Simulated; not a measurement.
# Al3GaAs4: a trial structure relaxed, part 2 of 2

Where does this trial cell of Al3GaAs4 go when cell and atoms are let free?

DFT PBE, scalar-relativistic, plane waves, PAW. The steps go on from the part before.

## Step 4: Full relaxation

The end of the coarse run is made exact in the group found at a tolerance of 0.06 Å and reduced to its primitive cell.

input.yaml reads:

```yaml
crystal:
  lattice:
    - [4.0742239014, 0.0, 0.0]
    - [0.0, 8.1476604555, 0.0]
    - [0.0, 0.0, 5.6721633614]
  atoms:
    - { symbol: Al, position: [0.0, 0.0, 0.0001605952] }
    - { symbol: Al, position: [0.5, 0.2497660831, 0.5000108925] }
    - { symbol: Al, position: [0.5, 0.7502339169, 0.5000108925] }
    - { symbol: Ga, position: [0.0, 0.5, 2.75083e-05] }
    - { symbol: As, position: [0.0, 0.750639788, 0.748948295] }
    - { symbol: As, position: [0.5, 0.0, 0.249903035] }
    - { symbol: As, position: [0.0, 0.249360212, 0.748948295] }
    - { symbol: As, position: [0.5, 0.5, 0.2519904867] }
basis:
  ecutwfc: 420
kpoints:
  mp_grid: { grid: [8, 4, 6] }
hamiltonian:
  xc: pbe
scf:
  occupations: { method: gaussian, width: 0.02 }
output:
  forces: true
  stress: true
  eigenvalues: true
  write_density: true
  write_potential: true
  elf: true
  volumetric_format: npy
relax:
  adjacent_minimum: "off"
  f_tol: 0.01
  max_steps: 80
  cell: { stress_tol: 0.05 }
```

On the command line:

```bash
dft run input.yaml --threads 1 --pin off --max-ram 2560MiB --backend cpu --events-out ev --progress --plain --runs-dir out
```

Log, cut to the lines that bear on the results:

```text
Warning: RAYON_NUM_THREADS=1 ignored (pool sized by the plan → 1); use --threads N
[...]
Pseudopotentials: kind: paw
Pseudopotential: Al, paw, valence charge 3, recommended cutoff 420 eV (normal), Al.paw
Pseudopotential: Ga, paw, valence charge 13, recommended cutoff 420 eV (normal), Ga.paw
Pseudopotential: As, paw, valence charge 15, recommended cutoff 420 eV (normal), As.paw
Functional definition: PBE
[...]
Crystal: 8 atoms, lattice volume = 188.290 Å³
Basis set: ecut = 420 eV, 3689 PW (Γ), exchange–correlation on 60×120×80 points (8 copies of the dense FFT grid, shifted against one another)
Bands: 50, of which v1, the nominal top of the filled ones, is band 41 counted from 1 (40 counted from 0)
Symmetry: 4 space group operations
Space group: Pmm2 (ITA 25), of the structure as read, at distance tolerance 5.7e-5 Å
k-points: 60 of 192 (time reversal used)
[...]
        0.000000       0.000000       0.005936
  P = ⅓ Tr σ = -0.0002 GPa (-0.002 kbar)
--- Band table (eV; the first three rows and the last of 60) ---
[...]
--- Relaxed structure (3 steps of the walk, 3 accepted, 1 SCFs on fresh bases) ---
  F+E_penalty+E_count = -24823.68663743 eV   max|allowed force component| = 1.347e-3 eV/Å   (the final SCF, on the basis selected at the relaxed cell)
  cell:  # Å, volume = 188.4201 Å³
    - [4.055246305918827, 0.0, 0.0]
    - [0.0, 8.109502953520202, 0.0]
    - [0.0, 0.0, 5.72948735860295]
  atoms:
    - { symbol: Al, position: [0.0, 0.0, 0.0003476351756498863] }
    - { symbol: Al, position: [0.5, 0.24973062641503083, 0.5000116809608602] }
    - { symbol: Al, position: [0.5, 0.7502693735849691, 0.5000116809608602] }
    - { symbol: Ga, position: [0.0, 0.5, -0.00015786515084776818] }
    - { symbol: As, position: [0.0, 0.7507955094847037, 0.7491329432331113] }
    - { symbol: As, position: [0.5, 0.0, 0.24988186771277723] }
    - { symbol: As, position: [0.0, 0.24920449051529617, 0.7491329432331113] }
    - { symbol: As, position: [0.5, 0.5, 0.2516391140744775] }
```

It took 3.6 min on 1 thread of Arm Neoverse V2, shared host; peak memory 0.67 GiB.

The steps of the relaxation:

| step | E - E(step 1) (eV/cell) | largest force component (eV/Å) | pressure (GPa) | volume (Å³) |
| --- | --- | --- | --- | --- |
| 1 | 0.0000 | 0.0083 | 0.04 | 188.29 |
| 2 | -0.0045 | 0.0089 | -0.01 | 188.44 |
| 3 | -0.0047 | 0.0014 | 0.00 | 188.42 |
| 4 | -0.0048 | 0.0013 | 0.00 | 188.42 |

Step 1 is the start. Step 4 repeats the geometry before it on a plane-wave basis chosen anew for that cell, so its energy need not be comparable with the rows above.

|  | before | after | change |
| --- | --- | --- | --- |
| a (Å) | 4.074 | 4.055 | -0.5 % |
| b (Å) | 8.148 | 8.110 | -0.5 % |
| c (Å) | 5.672 | 5.729 | +1.0 % |
| volume (Å³/atom) | 23.54 | 23.55 | +0.1 % |
| shortest distance (Å) | 2.477 | 2.479 | +0.1 % |
| space group (0.01 Å) | Pmm2 | Pmm2 | same |

The run keeps the 4 symmetry operations of the start, so it could not have lowered the symmetry.

Density in a lattice plane of the grid's cell (edges 8.11 and 5.73 Å, at 0.000 of the third edge), which holds Al and Ga and As.

Ten even steps from ' ' (0.02 e/Å³) to '@' (46.94 e/Å³):
```
                        ..                      
                                                
          ::==::                  ::==::        
          ::++::                  ::++::        
                                                
                                                
                                                
                                                
                                                
                                                
                                                
                                                
                        ..                      
                      --@@--                    
```
Columns run along the first of these edges and rows up along the second, over one cell in 24 and 14 even steps from the bottom left corner. Atoms in the plane (fractional): Al at (0.00, 0.00), Ga at (0.50, 1.00), As at (0.75, 0.75), As at (0.25, 0.75).

ELF in the same plane.

Ten even steps from ' ' (0.01) to '@' (0.90):
```
  ..%%@@@@######%%++::..  ..::++%%######@@@@%%..
--##@@@@%%**++**##%%==::::::==%%##**++**%%@@@@##
--**%%%%**::..::**####==::==####**::..::**%%%%**
..--******::::::****++::..::++****::::::******--
  ..==++**++++******--..  ..--******++++**++==..
    ..==****####**==..      ..==**####****==..  
      ..--++**++--..          ..--++**++--..    
          ..::..                  ..::..        
                                                
......                ......                ....
----::..          ..::::::::::..          ..::--
------::..      ..::::::::::::::..      ..::----
    ..----::..::::::::..  ..::::::::..::----..  
--  --####**++++++--..  --  ..--++++++**####--  
```
Columns run along the first of these edges and rows up along the second, over one cell in 24 and 14 even steps from the bottom left corner. Atoms in the plane (fractional): Al at (0.00, 0.00), Ga at (0.50, 1.00), As at (0.75, 0.75), As at (0.25, 0.75).

Both are smooth fields of the valence electrons: close to the nuclei they are not physical.

The highest ELF values outside the cores: 0.93 on the Al–As line, 1.1 Å from Al; 0.78 on the As–Ga line, 1.1 Å from As.

## Step 5: Changing settings: symmetry.detect false, dr2_threshold 1.0e-06

input.yaml reads:

```yaml
crystal:
  lattice:
    - [4.0552463059, 0.0, 0.0]
    - [0.0, 8.1095029535, 0.0]
    - [0.0, 0.0, 5.7294873586]
  atoms:
    - { symbol: Al, position: [0.0, 0.0, 0.0003476352] }
    - { symbol: Al, position: [0.5, 0.2497306264, 0.500011681] }
    - { symbol: Al, position: [0.5, 0.7502693736, 0.500011681] }
    - { symbol: Ga, position: [0.0, 0.5, -0.0001578652] }
    - { symbol: As, position: [0.0, 0.7507955095, 0.7491329432] }
    - { symbol: As, position: [0.5, 0.0, 0.2498818677] }
    - { symbol: As, position: [0.0, 0.2492044905, 0.7491329432] }
    - { symbol: As, position: [0.5, 0.5, 0.2516391141] }
  symmetry: { detect: false }
basis:
  ecutwfc: 420
kpoints:
  mp_grid: { grid: [8, 4, 6] }
hamiltonian:
  xc: pbe
scf:
  occupations: { method: gaussian, width: 0.02 }
  convergence: { dr2_threshold: 1.0e-06 }
output:
  forces: true
  eigenvalues: true
  stress: true
```

On the command line:

```bash
dft run input.yaml --threads 1 --pin off --max-ram 2560MiB --backend cpu --events-out ev --progress --plain --runs-dir out
```

Log, cut to the lines that bear on the results:

```text
Warning: scf.convergence.dr2_threshold = 1e-6 eV is looser than this run's default, which is 1e-7 eV or tighter. The error in the forces grows as the threshold's square root, so leave the key out unless less accurate forces are enough
Warning: output.stress: scf.convergence.dr2_threshold = 1e-6 eV is looser than the 8e-10 eV advised for a printed stress (1e-10 eV for each atom of the cell: 8). What an SCF threshold leaves in a stress goes as its square root, and in the free energy as the threshold itself, and one [...]
Warning: RAYON_NUM_THREADS=1 ignored (pool sized by the plan → 1); use --threads N
[...]
Pseudopotentials: kind: paw
Pseudopotential: Al, paw, valence charge 3, recommended cutoff 420 eV (normal), Al.paw
Pseudopotential: Ga, paw, valence charge 13, recommended cutoff 420 eV (normal), Ga.paw
Pseudopotential: As, paw, valence charge 15, recommended cutoff 420 eV (normal), As.paw
Functional definition: PBE
[...]
Crystal: 8 atoms, lattice volume = 188.420 Å³
Basis set: ecut = 420 eV, 3713 PW (Γ), exchange–correlation on 60×120×80 points (8 copies of the dense FFT grid, shifted against one another)
[...]
Symmetry: 1 space group operations
k-points: 100 of 192 (time reversal used)
[...]
SCF iter   1: F=—  HF=-24823.690703 eV  |F-HF|=—  |Δ(HF+E_count)|=         —  Δρ=1.77e-3  dr2=1.17e-2  ethr=1.77e-3  ⟨swp⟩=6.9  Hψ=19614  notcnv=0  defer=3
[...]
SCF iter   7: F=-24823.686637 eV  HF=-24823.686637 eV  |F-HF|=2.67e-7  |Δ(HF+E_count)|=   5.19e-7  Δρ=7.82e-6  dr2=8.57e-8  ethr=1.22e-9  ⟨swp⟩=8.6  Hψ=21528  notcnv=0
[...]
SCF converged after 7 iterations
Free energy (F): -24823.686637 eV
[...]
E sigma→0 (E₀):  -24823.686637 eV
Fermi energy:    7.024526 eV
[...]
--- Forces (eV/Å), atoms counted from 1 ---
  atom   1  Al     0.00000002     0.00000001     0.00040980
  atom   2  Al     0.00000000     0.00013525    -0.00010684
  atom   3  Al    -0.00000003    -0.00013534    -0.00010659
  atom   4  Ga     0.00000006     0.00000014    -0.00023986
  atom   5  As    -0.00000011    -0.00091995    -0.00063063
  atom   6  As     0.00000012     0.00000009    -0.00000420
  atom   7  As    -0.00000005     0.00091980    -0.00063075
  atom   8  As    -0.00000003     0.00000001     0.00131584
[...]
--- Stress (GPa, compression-positive) ---
       -0.003325      -0.000000       0.000000
       -0.000000      -0.003779      -0.000000
        0.000000      -0.000000       0.005611
  P = ⅓ Tr σ = -0.0005 GPa (-0.005 kbar)
--- Band table (eV; the first three rows and the last of 100) ---
[...]
```

Run time: 82 s. Hardware: 1 thread of Arm Neoverse V2, shared host; peak memory 0.83 GiB.

| run | ending | energy change | pressure (GPa) | gap (eV) | force (eV/Å) | cycles | time |
| --- | --- | --- | --- | --- | --- | --- | --- |
| step 4 | converged | 0 | 0.0 | 1.30 | 0.00 | - | 3.6 min |
| variant | converged | 0.0 meV/atom | 0.0 | 1.30 | 0.00 | 7 | 82 s |

With the changed use of symmetry and convergence setting the energy agrees within 0.5 meV/atom.

## Step 6: Outcome

This closing draws on all 2 parts. Changes of volume or cell count from the first structure of part 1.

```
                              quantity                                                                      value
symmetry at the end (tolerance 0.02 Å)                                                  space group Pmm2 (No. 25)
                     conventional cell  a = 4.055 Å, b = 8.110 Å, c = 5.729 Å, α = 90.00°, β = 90.00°, γ = 90.00°
                                volume                                                              23.55 Å³/atom
              energy over the elements                                                              -0.45 eV/atom
                       gap on the mesh                                                                    1.30 eV
```

In words: The space group Pmm2 (No. 25) is kept, and the volume per atom grows by 17.1 % from the first guess. It lies below the elements, which doesn't yet make it stable: competing phases were not computed in this session. No finished test with a distortion of lower symmetry is shown, so the end may be a saddle point.
